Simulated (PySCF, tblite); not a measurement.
**C₄H₉BF₃PS: geometry, infrared bands and NMR shifts**

What infrared bands and NMR shifts should C₄H₉BF₃PS (`F[B-](F)(F)[PH+]1CCSCC1`) show?

The runs use tblite 0.8.0 and PySCF 2.14.0, with density-fitted response routines of our own; the level of theory stands in each step. All values are computed, except where a source is named. Atoms are numbered from 0 throughout.

### Step 1. The starting structure

19 atoms, charge 0, multiplicity 1; geometry from: force field or distance geometry start.

Bonds of the start (Å): F0–B1 1.47, B1–F2 1.46, B1–F3 1.46, B1–P4 1.89, P4–C5 1.81, C5–C6 1.52, C6–S7 1.83, S7–C8 1.84, C8–C9 1.52, C9–P4 1.82, P4–H10 1.42, C5–H11 1.12, C5–H12 1.11, C6–H13 1.11, C6–H14 1.11, C8–H15 1.11, C8–H16 1.11, C9–H17 1.11, C9–H18 1.11.

### Step 2. Relaxing the molecule with GFN2-xTB

What the job is given:

```
{"job": {"kind": "relax", "xc": "GFN2-xTB", "basis": "xTB"}, "charge": 0, "multiplicity": 1}
F      2.699100    -0.584100     1.318700
B      2.545400    -0.101200    -0.057000
F      3.141400    -1.079900    -0.956500
F      3.237900     1.174200    -0.199000
P      0.713000     0.119300    -0.446500
C     -0.050400     1.319300     0.676100
C     -1.557700     1.356700     0.471600
S     -2.329400    -0.221100     0.983500
C     -1.675800    -1.227400    -0.407900
C     -0.181200    -1.451800    -0.267300
H      0.570700     0.579700    -1.778500
H      0.184400     1.034300     1.729000
H      0.376500     2.326200     0.487200
H     -1.979400     2.159700     1.105600
H     -1.810200     1.596900    -0.580100
H     -2.193900    -2.208800    -0.378700
H     -1.916400    -0.736400    -1.377500
H      0.047800    -1.896300     0.722700
H      0.168400    -2.149800    -1.053000
```

Run with:

```console
OMP_NUM_THREADS=1 python probes_run.py task.json out
```

One launch serves the whole session: the jobs run in the order shown.

**Question.** This job is followed by: GFN2-xTB harmonic vibrations, gas phase; GIAO PBE0/pcSseg-1 NMR shielding, non-relativistic, gas phase. What will the session give for the following? strongest single infrared mode (GFN2-xTB); zero-point energy (GFN2-xTB); ¹³C shifts against TMS (PBE0/pcSseg-1, means over atoms taken as alike); ¹H shifts against TMS (PBE0/pcSseg-1, means over atoms taken as alike); ¹⁹F shifts against CFCl3 (PBE0/pcSseg-1, means over atoms taken as alike); ¹¹B shifts against BF3·OEt2 (PBE0/pcSseg-1); ³¹P shifts against H3PO4 (PBE0/pcSseg-1); ³³S shifts against CS2 (PBE0/pcSseg-1).

**Answer**, as computed:

```
                                                                 quantity                             value
                                strongest single infrared mode (GFN2-xTB)              502 cm⁻¹, 532 km/mol
                                             zero-point energy (GFN2-xTB)                     82.5 kcal/mol
  ¹³C shifts against TMS (PBE0/pcSseg-1, means over atoms taken as alike)                    36.8, 20.9 ppm
   ¹H shifts against TMS (PBE0/pcSseg-1, means over atoms taken as alike)  3.93, 2.96, 2.71, 2.19, 2.06 ppm
¹⁹F shifts against CFCl3 (PBE0/pcSseg-1, means over atoms taken as alike)                        -138.5 ppm
                              ¹¹B shifts against BF3·OEt2 (PBE0/pcSseg-1)                          -0.7 ppm
                                 ³¹P shifts against H3PO4 (PBE0/pcSseg-1)                         -65.0 ppm
                                   ³³S shifts against CS2 (PBE0/pcSseg-1)                            22 ppm
```

**Reading.** The optimisation took 40 steps and gained 0.679 eV; among the bonded pairs, B1–P4 changed most, from 1.886 to 2.134 Å. No mode is imaginary among the 51: a minimum at this level. The strongest single mode, at 502 cm⁻¹, moves mainly B1. GFN2-xTB is a fitted tight-binding method: band positions and strengths are rough. Its intensities can rank the bands wrongly. At PBE0/pcSseg-1: The largest span, 239 ppm, is at S7, where the paramagnetic term is -574 ppm.

Wall times with 19 atoms in the input: PBE0/pcSseg-1 NMR shielding in PySCF, 50 s, on one thread of Intel Xeon Platinum 8375C. The times give a sense of scale. The hosts were shared, so the times are rough.
